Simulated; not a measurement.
# BP (NiAs type): the structure under pressure, part 2 of 4

The task, for BP (NiAs type): follow the structure under pressure.

DFT r2SCAN, scalar-relativistic, plane waves, PAW. The steps go on from the part before.

## (3) Cell and atoms relaxed at 100 GPa

It takes the final geometry of step 2.

input.yaml

```yaml
crystal:
  lattice:
    - [2.824457418, 0.0, 0.0]
    - [-1.412228709, 2.4460518759, 0.0]
    - [0.0, 0.0, 4.6990726672]
  atoms:
    - { symbol: B, position: [0.0, 0.0, 0.0] }
    - { symbol: B, position: [0.0, 0.0, 0.5] }
    - { symbol: P, position: [0.3333333333, 0.6666666667, 0.25] }
    - { symbol: P, position: [0.6666666667, 0.3333333333, 0.75] }
scf:
  occupations: { method: gaussian, width: 0.1 }
output:
  forces: true
  stress: true
  eigenvalues: true
hamiltonian:
  xc: r2scan
basis:
  ecutwfc: 560
kpoints:
  mp_grid: { grid: [18, 18, 10] }
relax:
  f_tol: 0.003
  max_steps: 60
  cell: { stress_tol: 0.02, p_target: 100 }
```

The run is started by

```
$ dft run input.yaml --threads 1 --pin off --max-ram 2867MiB --backend cpu --events-out ev --progress --plain --runs-dir out
```

What it wrote:

```text
Engine: dft, x86_64-unknown-linux-gnu
Pseudopotentials: kind: paw
Pseudopotential: B, paw, valence charge 3, recommended cutoff 500 eV (meta_gga), B.paw
Pseudopotential: P, paw, valence charge 5, recommended cutoff 500 eV (meta_gga), P.paw
Functional definition: r2SCAN
  parameter k0 = 0.174
  parameter k1 = 0.065
  parameter a1 = 4.9479
  exchange = r2scan_x(k0 = k0, k1 = k1, a1 = a1)
  correlation = r2scan_c
Crystal: 4 atoms, lattice volume = 32.465 Å³
Basis set: ecut = 560 eV, 991 PW (Γ), exchange–correlation on 96×96×160 points (64 copies of the dense FFT grid, shifted against one another)
Bands: 12, of which v1, the nominal top of the filled ones, is band 8 counted from 1 (7 counted from 0)
Symmetry: 24 space group operations
Space group: P63/mmc (ITA 194), of the structure as read, at distance tolerance 3.2e-5 Å
k-points: 222 of 3240
Non-local potential: B, projectors of the file, l = 0: 2, l = 1: 2, l = 2: 1
Non-local potential: P, projectors of the file, l = 0: 2, l = 1: 2, l = 2: 2
PAW form: soft (Blöchl's): semilocal exchange-correlation on the pseudo side does not see the compensation charge
PAW frozen core: B, regenerated for the run's functional (the file was generated under x = pbe(κ = 0.804, μ = 0.2195149727645171), c = pbe(β = 0.06672455060314922))
PAW frozen core: P, regenerated for the run's functional (the file was generated under x = pbe(κ = 0.804, μ = 0.2195149727645171), c = pbe(β = 0.06672455060314922))
PAW one-centre angular grid: B, 302 points (default); XC on 160 Gauss nodes
PAW one-centre angular grid: P, 302 points (default); XC on 160 Gauss nodes
Initial density: superposition of atomic densities (neutral atoms: chi_scale 0, normalization atom), corrected by the library's trained network
Initial wavefunctions: pseudopotential atomic-orbital guess
Functional: x = r2scan, c = r2scan; τ floored in thin density (d = 2e-4 eV/Å³)
SCF iter   1: F=—  HF=-1826.505118 eV  |F-HF|=—  |Δ(HF+E_count)|=         —  Δρ=1.13e-2  dr2=3.78e-2  dr2_τ=3.17e-1  ethr=1.77e-3  ⟨swp⟩=5.8  Hψ=18635  notcnv=0
preconditioner: auto → none  [metal: Δε(μ)=0.051 eV  Ē_g=11.998 eV  σ=0.100 eV  W_gap=0.28  n_scr=2 (ndim 8)  ℏωp=26.1 eV  f_vac=0.000  D(μ)=0.74/eV (n_scr^D=2)  sad-step TF]
SCF iter   2: F=—  HF=-1826.636078 eV  |F-HF|=—  |Δ(HF+E_count)|=   1.31e-1  Δρ=7.48e-3  dr2=1.44e-2  dr2_τ=3.24e-4  ethr=2.37e-4  ⟨swp⟩=2.0  Hψ=7067  notcnv=0  defer=37
SCF iter   3: F=—  HF=-1826.639651 eV  |F-HF|=—  |Δ(HF+E_count)|=   3.57e-3  Δρ=1.31e-3  dr2=4.34e-4  dr2_τ=5.30e-5  ethr=9.02e-5  ⟨swp⟩=2.5  Hψ=4528  notcnv=0  defer=37
SCF iter   4: F=—  HF=-1826.639597 eV  |F-HF|=—  |Δ(HF+E_count)|=   5.43e-5  Δρ=5.68e-4  dr2=4.92e-5  dr2_τ=3.79e-6  ethr=2.71e-6  ⟨swp⟩=2.6  Hψ=4462  notcnv=0  defer=37
SCF iter   5: F=—  HF=-1826.639611 eV  |F-HF|=—  |Δ(HF+E_count)|=   1.47e-5  Δρ=1.40e-4  dr2=3.87e-6  dr2_τ=1.78e-7  ethr=3.07e-7  ⟨swp⟩=2.2  Hψ=4403  notcnv=0  defer=37
SCF iter   6: F=—  HF=-1826.639612 eV  |F-HF|=—  |Δ(HF+E_count)|=   8.48e-7  Δρ=3.24e-5  dr2=1.77e-7  dr2_τ=5.76e-9  ethr=2.42e-8  ⟨swp⟩=2.0  Hψ=4370  notcnv=0  defer=37
SCF iter   7: F=-1826.639612 eV  HF=-1826.639612 eV  |F-HF|=1.09e-9  |Δ(HF+E_count)|=   5.41e-8  Δρ=4.36e-6  dr2=3.02e-9  dr2_τ=9.28e-11  ethr=6.25e-10  ⟨swp⟩=5.2  Hψ=11250  notcnv=0
SCF 1 converged in 7 iterations: F = -1826.639612 eV  dr2 = 3.02e-9
relax step   1: F+E_penalty+E_count = -1826.63961235 eV  Δ(F+E_penalty+E_count) = +0.000e0 eV  max|allowed force component| = 1.184e-15 eV/Å  Δτ_max = 0.0000 Å  P = +60.008 GPa  Ω = 32.465 Å³  (7 SCF iters, dr2 threshold 1.00e-7 eV, accepted)
Crystal: 4 atoms, lattice volume = 30.358 Å³
Basis set: ecut = 560 eV, 905 PW (Γ), exchange–correlation on 96×96×160 points (64 copies of the dense FFT grid, shifted against one another)
Initial density: handed on by an earlier stage of this run
Initial wavefunctions: those handed on with the density
iter 1 solved again at ethr=2.38e-4 eV; its pass at ethr=3.10e-3 eV (dr2=3.80e-2 eV) is discarded
SCF iter   1: F=—  HF=-1825.663680 eV  |F-HF|=—  |Δ(HF+E_count)|=         —  Δρ=1.05e-2  dr2=3.77e-2  dr2_τ=2.26e-2  ethr=2.38e-4  ⟨swp⟩=1.0  Hψ=20699  notcnv=0
preconditioner: auto → none  [metal: Δε(μ)=0.031 eV  Ē_g=12.502 eV  σ=0.100 eV  W_gap=0.17  n_scr=2 (ndim 8)  ℏωp=27.0 eV  f_vac=0.000  D(μ)=0.71/eV (n_scr^D=2)]
SCF iter   2: F=—  HF=-1825.681116 eV  |F-HF|=—  |Δ(HF+E_count)|=   1.74e-2  Δρ=2.51e-3  dr2=1.35e-3  dr2_τ=3.29e-4  ethr=2.36e-4  ⟨swp⟩=2.0  Hψ=5096  notcnv=0
SCF iter   3: F=—  HF=-1825.681442 eV  |F-HF|=—  |Δ(HF+E_count)|=   3.25e-4  Δρ=9.94e-4  dr2=1.67e-4  dr2_τ=1.97e-5  ethr=8.47e-6  ⟨swp⟩=2.2  Hψ=4427  notcnv=0
SCF iter   4: F=—  HF=-1825.681504 eV  |F-HF|=—  |Δ(HF+E_count)|=   6.18e-5  Δρ=9.34e-5  dr2=1.40e-6  dr2_τ=6.38e-8  ethr=1.05e-6  ⟨swp⟩=2.5  Hψ=4445  notcnv=0
SCF iter   5: F=-1825.681505 eV  HF=-1825.681505 eV  |F-HF|=3.00e-8  |Δ(HF+E_count)|=   8.64e-7  Δρ=1.37e-5  dr2=5.61e-8  dr2_τ=4.29e-9  ethr=2.50e-9  ⟨swp⟩=6.8  Hψ=14871  notcnv=0
SCF 2 converged in 5 iterations: F = -1825.681505 eV  dr2 = 5.61e-8
relax step   2: F+E_penalty+E_count = -1825.68150454 eV  Δ(F+E_penalty+E_count) = +9.581e-1 eV  max|allowed force component| = 1.480e-16 eV/Å  Δτ_max = 0.0000 Å  P = +86.973 GPa  Ω = 30.358 Å³  energy of the carried Pulay correction = +2.882e-4 eV  (5 SCF iters, dr2 threshold 4.00e-7 eV, accepted)
Crystal: 4 atoms, lattice volume = 29.431 Å³
Basis set: ecut = 560 eV, 881 PW (Γ), exchange–correlation on 96×96×160 points (64 copies of the dense FFT grid, shifted against one another)
iter 1 solved again at ethr=5.40e-5 eV; its pass at ethr=3.10e-3 eV (dr2=8.63e-3 eV) is discarded
SCF iter   1: F=—  HF=-1825.134060 eV  |F-HF|=—  |Δ(HF+E_count)|=         —  Δρ=5.13e-3  dr2=8.59e-3  dr2_τ=5.43e-3  ethr=5.40e-5  ⟨swp⟩=1.0  Hψ=19774  notcnv=0
preconditioner: auto → none  [metal: Δε(μ)=0.030 eV  Ē_g=12.739 eV  σ=0.100 eV  W_gap=0.17  n_scr=2 (ndim 8)  ℏωp=27.4 eV  f_vac=0.000  D(μ)=0.60/eV (n_scr^D=2)]
SCF iter   2: F=—  HF=-1825.138075 eV  |F-HF|=—  |Δ(HF+E_count)|=   4.02e-3  Δρ=1.22e-3  dr2=3.04e-4  dr2_τ=7.62e-5  ethr=5.37e-5  ⟨swp⟩=2.1  Hψ=4215  notcnv=0
SCF iter   3: F=—  HF=-1825.138131 eV  |F-HF|=—  |Δ(HF+E_count)|=   5.53e-5  Δρ=4.57e-4  dr2=3.09e-5  dr2_τ=4.65e-6  ethr=1.90e-6  ⟨swp⟩=2.4  Hψ=4441  notcnv=0
SCF iter   4: F=-1825.138145 eV  HF=-1825.138145 eV  |F-HF|=2.48e-7  |Δ(HF+E_count)|=   1.41e-5  Δρ=4.56e-5  dr2=2.56e-7  dr2_τ=1.52e-8  ethr=2.50e-9  ⟨swp⟩=5.8  Hψ=16907  notcnv=0
SCF 3 converged in 4 iterations: F = -1825.138145 eV  dr2 = 2.56e-7
relax step   3: F+E_penalty+E_count = -1825.13814505 eV  Δ(F+E_penalty+E_count) = +5.434e-1 eV  max|allowed force component| = 1.841e-15 eV/Å  Δτ_max = 0.0000 Å  P = +101.296 GPa  Ω = 29.431 Å³  energy of the carried Pulay correction = +4.214e-4 eV  (4 SCF iters, dr2 threshold 4.00e-7 eV, accepted)
Crystal: 4 atoms, lattice volume = 29.509 Å³
iter 1 solved again at ethr=4.94e-7 eV; its pass at ethr=3.10e-3 eV (dr2=7.91e-5 eV) is discarded
SCF iter   1: F=—  HF=-1825.187108 eV  |F-HF|=—  |Δ(HF+E_count)|=         —  Δρ=4.74e-4  dr2=7.52e-5  dr2_τ=4.26e-5  ethr=4.94e-7  ⟨swp⟩=2.0  Hψ=18703  notcnv=0
preconditioner: auto → none  [metal: Δε(μ)=0.021 eV  Ē_g=12.712 eV  σ=0.100 eV  W_gap=0.12  n_scr=2 (ndim 8)  ℏωp=27.3 eV  f_vac=0.000  D(μ)=0.63/eV (n_scr^D=2)]
SCF iter   2: F=—  HF=-1825.187133 eV  |F-HF|=—  |Δ(HF+E_count)|=   2.50e-5  Δρ=1.14e-4  dr2=3.06e-6  dr2_τ=6.19e-7  ethr=4.70e-7  ⟨swp⟩=2.3  Hψ=4187  notcnv=0
SCF iter   3: F=-1825.187133 eV  HF=-1825.187133 eV  |F-HF|=4.55e-9  |Δ(HF+E_count)|=   2.28e-8  Δρ=3.90e-5  dr2=2.72e-7  dr2_τ=3.32e-8  ethr=2.50e-9  ⟨swp⟩=6.6  Hψ=14465  notcnv=0
SCF 4 converged in 3 iterations: F = -1825.187133 eV  dr2 = 2.72e-7
relax step   4: F+E_penalty+E_count = -1825.18713308 eV  Δ(F+E_penalty+E_count) = -4.899e-2 eV  max|allowed force component| = 9.437e-16 eV/Å  Δτ_max = 0.0000 Å  P = +99.995 GPa  Ω = 29.509 Å³  energy of the carried Pulay correction = +4.101e-4 eV  (3 SCF iters, dr2 threshold 4.00e-7 eV, accepted)
iter 1 solved again at ethr=1.08e-8 eV; its pass at ethr=3.10e-3 eV (dr2=1.73e-6 eV) is discarded
SCF iter   1: F=—  HF=-1825.187257 eV  |F-HF|=—  |Δ(HF+E_count)|=         —  Δρ=9.13e-5  dr2=1.60e-6  dr2_τ=1.53e-7  ethr=1.08e-8  ⟨swp⟩=2.2  Hψ=18981  notcnv=0
preconditioner: auto → none  [metal: Δε(μ)=0.034 eV  Ē_g=12.712 eV  σ=0.100 eV  W_gap=0.19  n_scr=2 (ndim 8)  ℏωp=27.3 eV  f_vac=0.000  D(μ)=0.62/eV (n_scr^D=2)]
SCF iter   2: F=—  HF=-1825.187257 eV  |F-HF|=—  |Δ(HF+E_count)|=   1.33e-8  Δρ=4.50e-5  dr2=3.30e-7  dr2_τ=1.23e-8  ethr=9.98e-9  ⟨swp⟩=1.0  Hψ=2664  notcnv=0
SCF iter   3: F=-1825.187257 eV  HF=-1825.187257 eV  |F-HF|=5.35e-10  |Δ(HF+E_count)|=   1.08e-7  Δρ=5.82e-6  dr2=6.91e-9  dr2_τ=5.88e-10  ethr=7.60e-10  ⟨swp⟩=4.4  Hψ=9640  notcnv=0
SCF 5 converged in 3 iterations: F = -1825.187257 eV  dr2 = 6.91e-9
relax step   5: F+E_penalty+E_count = -1825.18725731 eV  Δ(F+E_penalty+E_count) = -1.242e-4 eV  max|allowed force component| = 1.018e-15 eV/Å  Δτ_max = 0.0000 Å  P = +99.977 GPa  Ω = 29.509 Å³  energy of the carried Pulay correction = +4.102e-4 eV  (3 SCF iters, dr2 threshold 1.22e-7 eV, accepted)
Crystal: 4 atoms, lattice volume = 29.507 Å³
iter 1 solved again at ethr=3.58e-9 eV; its pass at ethr=3.10e-3 eV (dr2=5.73e-7 eV) is discarded
SCF iter   1: F=—  HF=-1825.185913 eV  |F-HF|=—  |Δ(HF+E_count)|=         —  Δρ=5.59e-5  dr2=5.00e-7  dr2_τ=8.21e-8  ethr=3.58e-9  ⟨swp⟩=2.0  Hψ=19311  notcnv=0
preconditioner: auto → none  [metal: Δε(μ)=0.044 eV  Ē_g=12.712 eV  σ=0.100 eV  W_gap=0.25  n_scr=2 (ndim 8)  ℏωp=27.3 eV  f_vac=0.000  D(μ)=0.62/eV (n_scr^D=2)]
SCF iter   2: F=—  HF=-1825.185913 eV  |F-HF|=—  |Δ(HF+E_count)|=   1.19e-7  Δρ=2.78e-5  dr2=1.04e-7  dr2_τ=1.28e-9  ethr=3.13e-9  ⟨swp⟩=1.7  Hψ=3768  notcnv=0
SCF iter   3: F=-1825.185913 eV  HF=-1825.185913 eV  |F-HF|=4.66e-10  |Δ(HF+E_count)|=   5.89e-8  Δρ=3.57e-6  dr2=2.31e-9  dr2_τ=8.66e-11  ethr=1.15e-10  ⟨swp⟩=3.0  Hψ=11018  notcnv=0
SCF 6 converged in 3 iterations: F = -1825.185913 eV  dr2 = 2.31e-9
relax step   6: F+E_penalty+E_count = -1825.18591276 eV  Δ(F+E_penalty+E_count) = +1.345e-3 eV  max|allowed force component| = 9.067e-16 eV/Å  Δτ_max = 0.0000 Å  P = +99.999 GPa  Ω = 29.507 Å³  energy of the carried Pulay correction = +4.105e-4 eV  (3 SCF iters, dr2 threshold 1.84e-8 eV, accepted)
Basis set: ecut = 560 eV, 881 PW (Γ), exchange–correlation on 96×96×144 points (64 copies of the dense FFT grid, shifted against one another)
Initial wavefunctions: pseudopotential atomic-orbital guess (no wavefunctions were taken with the density)
iter 1 solved again at ethr=1.89e-7 eV; its pass at ethr=3.10e-3 eV (dr2=3.02e-5 eV) is discarded
SCF iter   1: F=—  HF=-1825.185496 eV  |F-HF|=—  |Δ(HF+E_count)|=         —  Δρ=6.54e-5  dr2=8.08e-8  dr2_τ=4.76e-7  ethr=1.89e-7  ⟨swp⟩=3.0  Hψ=26593  notcnv=0
SCF iter   2: F=—  HF=-1825.185497 eV  |F-HF|=—  |Δ(HF+E_count)|=   1.33e-6  Δρ=3.37e-5  dr2=2.20e-8  dr2_τ=7.37e-8  ethr=5.05e-10  ⟨swp⟩=2.1  Hψ=4454  notcnv=0
SCF iter   3: F=—  HF=-1825.185498 eV  |F-HF|=—  |Δ(HF+E_count)|=   5.47e-7  Δρ=2.66e-6  dr2=1.42e-9  dr2_τ=1.54e-10  ethr=1.38e-10  ⟨swp⟩=2.0  Hψ=4446  notcnv=0
SCF iter   4: F=—  HF=-1825.185498 eV  |F-HF|=—  |Δ(HF+E_count)|=   1.01e-9  Δρ=7.66e-7  dr2=8.18e-11  dr2_τ=2.57e-11  ethr=8.88e-12  ⟨swp⟩=2.0  Hψ=4423  notcnv=0
SCF iter   5: F=—  HF=-1825.185498 eV  |F-HF|=—  |Δ(HF+E_count)|=  7.28e-11  Δρ=1.72e-7  dr2=6.40e-12  dr2_τ=9.41e-13  ethr=1.00e-12  ⟨swp⟩=2.2  Hψ=4447  notcnv=0
SCF iter   6: F=-1825.185498 eV  HF=-1825.185498 eV  |F-HF|=4.55e-13  |Δ(HF+E_count)|=  5.91e-12  Δρ=3.69e-8  dr2=2.96e-13  dr2_τ=1.53e-14  ethr=1.00e-12  ⟨swp⟩=5.2  Hψ=11183  notcnv=0
SCF 7 converged in 6 iterations: F = -1825.185498 eV  dr2 = 2.96e-13
relax step   7: F+E_penalty+E_count = -1825.18549801 eV  Δ(F+E_penalty+E_count) = +4.148e-4 eV  max|allowed force component| = 9.067e-16 eV/Å  Δτ_max = 0.0000 Å  P = +100.001 GPa  Ω = 29.507 Å³  stress off target by 4.55e-3 GPa  SCF on the basis re-selected at this cell (its energy is not comparable with the rows above)  (6 SCF iters)
basis re-selected at this cell: Δ(F+E_penalty+E_count) = +4.148e-4 eV, ΔP = +0.001 GPa vs the last step (what re-selecting the basis moved, of the pressure what is left beyond the Pulay correction that the steps carried, after the strain that the cell walked since its last selection, with what the two solves' SCF thresholds leave and, on support functions, any second-order correction that the steps lacked; it is no measure of the basis error at this ecutwfc). The dense FFT grid was sized anew with the basis: this SCF ran on 24×24×36 points, the steps before it on 24×24×40, so part of this shift can come from that change (see relax.cell in the input reference). This SCF's stress stands 4.55e-3 GPa from its target on what of the cell is left free (relax.cell.stress_tol is 2.00e-2 GPa) and its largest allowed force component is 9.07e-16 eV/Å (relax.f_tol is 3.00e-3 eV/Å): within both
SCF converged after 6 iterations
Free energy (F): -1825.185498 eV
Harris-Foulkes:  -1825.185498 eV  (|F-HF|=4.55e-13)
Internal energy: -1825.182418 eV  (E = F + TS)
E sigma→0 (E₀):  -1825.183958 eV
Entropy (-TS):   -0.003080 eV (-0.770 meV/atom)
Fermi energy:    17.679890 eV
--- Per-component energies (eV) ---
  E_band       = 139.797278
  E_kinetic    = 277.418479
  E_local      = -0.240917  (includes V_loc(G=0)·N_el)
  E_nonlocal   = 92.087069
  E_hartree    = 7.601386
  E_xc         = -193.393054
  E_vxc        = -234.168600  (∫ρ·V_xc dr)
  E_paw        = -1312.557799  (= ΣΔE_a)
  E_vpaw       = -21.902006  (= ΣTr[D̂ρ^β])
  E_aug_tail   = -0.000001  (compensation charges beyond the density's cutoff)
  E_vtau       = 11.400483  (kinetic-family band-sum trace: ∫τ·v_τ [+ j·A + Jᵃ·Aᵃ] dr)
  E_ewald      = -695.879014
  E_core_change = -0.218568  (= ΣΔE_core)
  E_smearing   = -0.003080  (= −TS)
  E_closure    = 0.000000  (closes the sum)
  Σ components = -1825.185498   (vs F -1825.185498, Δ=0.00e0)
--- Forces (eV/Å), atoms counted from 1 ---
  atom   1  B      0.00000000     0.00000000     0.00000000
  atom   2  B      0.00000000     0.00000000     0.00000000
  atom   3  P      0.00000000     0.00000000     0.00000000
  atom   4  P     -0.00000000    -0.00000000    -0.00000000
  max |Σ_I F_I| component: 3.70e-17 eV/Å
--- Stress (GPa, compression-positive) ---
       99.998956      -0.000000       0.000000
       -0.000000      99.998956      -0.000000
        0.000000      -0.000000     100.004555
  P = ⅓ Tr σ = 100.0008 GPa (1000.008 kbar)
--- Band table (eV; the first three rows and the last of 222) ---
  k-point 0: bands = ["-4.3478", "1.3241", "3.1762", "16.0302", "16.0302", "17.9152", "19.7875", "19.7875", "21.1398", "21.1398", "23.8187", "25.7684"]
  k-point 1: bands = ["-4.2822", "0.7219", "3.8985", "16.0927", "16.0927", "17.2228", "19.6892", "19.6892", "21.0762", "21.0762", "24.3532", "25.3245"]
  k-point 2: bands = ["-4.0853", "-0.2487", "5.2286", "15.6793", "16.2793", "16.2793", "19.3380", "19.3380", "21.0620", "21.0620", "24.4820", "24.4820"]
  k-point 221: bands = ["4.8624", "4.8624", "5.1490", "5.1490", "6.4321", "6.4321", "17.3549", "17.3549", "17.9678", "17.9678", "20.8296", "20.8296"]
--- Relaxed structure (6 steps of the walk, 6 accepted, 1 SCFs on fresh bases) ---
  F+E_penalty+E_count = -1825.18549801 eV   max|allowed force component| = 9.067e-16 eV/Å   (the final SCF, on the basis selected at the relaxed cell)
  cell:  # Å, volume = 29.5071 Å³
    - [2.724984001542285, 9.66270895456477e-34, 1.7051839331584888e-34]
    - [-1.3624920007711425, 2.359905370241793, 5.546582651795465e-34]
    - [2.836928311179842e-34, 1.2293356015112649e-33, 4.5884645191146225]
  atoms:
    - { symbol: B, position: [4.18439927635197e-34, -2.0688774414167924e-34, -5.1231649327068846e-36] }
    - { symbol: B, position: [4.950332152849567e-34, -2.298524887837686e-34, 0.5] }
    - { symbol: P, position: [0.33333333333333326, 0.6666666666666666, 0.25] }
    - { symbol: P, position: [0.6666666666666667, 0.33333333333333326, 0.7500000000000001] }
```

Run time: 89 s. Hardware: 1 thread of Intel Xeon at 2.30GHz, shared host; peak memory 0.58 GiB.

The steps of the relaxation:

| step | energy from step 1 (eV/cell) | largest force component (eV/Å) | pressure (GPa) | volume (Å³) |
| --- | --- | --- | --- | --- |
| 1 | 0.0000 | 0.0000 | 60.01 | 32.46 |
| 2 | 0.9581 | 0.0000 | 86.97 | 30.36 |
| 3 | 1.5015 | 0.0000 | 101.30 | 29.43 |
| 4 | 1.4525 | 0.0000 | 99.99 | 29.51 |
| 5 | 1.4524 | 0.0000 | 99.98 | 29.51 |
| 6 | 1.4537 | 0.0000 | 100.00 | 29.51 |
| 7 | 1.4541 | 0.0000 | 100.00 | 29.51 |

Step 1 is the start. Step 7 repeats the geometry before it on a plane-wave basis chosen anew for that cell, so its energy need not be comparable with the rows above.

«Before» is this run's own start.

|  | before | after | change |
| --- | --- | --- | --- |
| a (Å) | 2.824 | 2.725 | -3.5 % |
| b (Å) | 2.824 | 2.725 | -3.5 % |
| c (Å) | 4.699 | 4.588 | -2.4 % |
| volume (Å³/atom) | 8.12 | 7.38 | -9.1 % |
| shortest distance (Å) | 2.010 | 1.947 | -3.1 % |
| space group (0.01 Å) | P6_3/mmc | P6_3/mmc | same |

Forces and stress were held to the start's 24 operations: a distortion of lower symmetry was not tested.

(Part 2 of 4 ends here.)
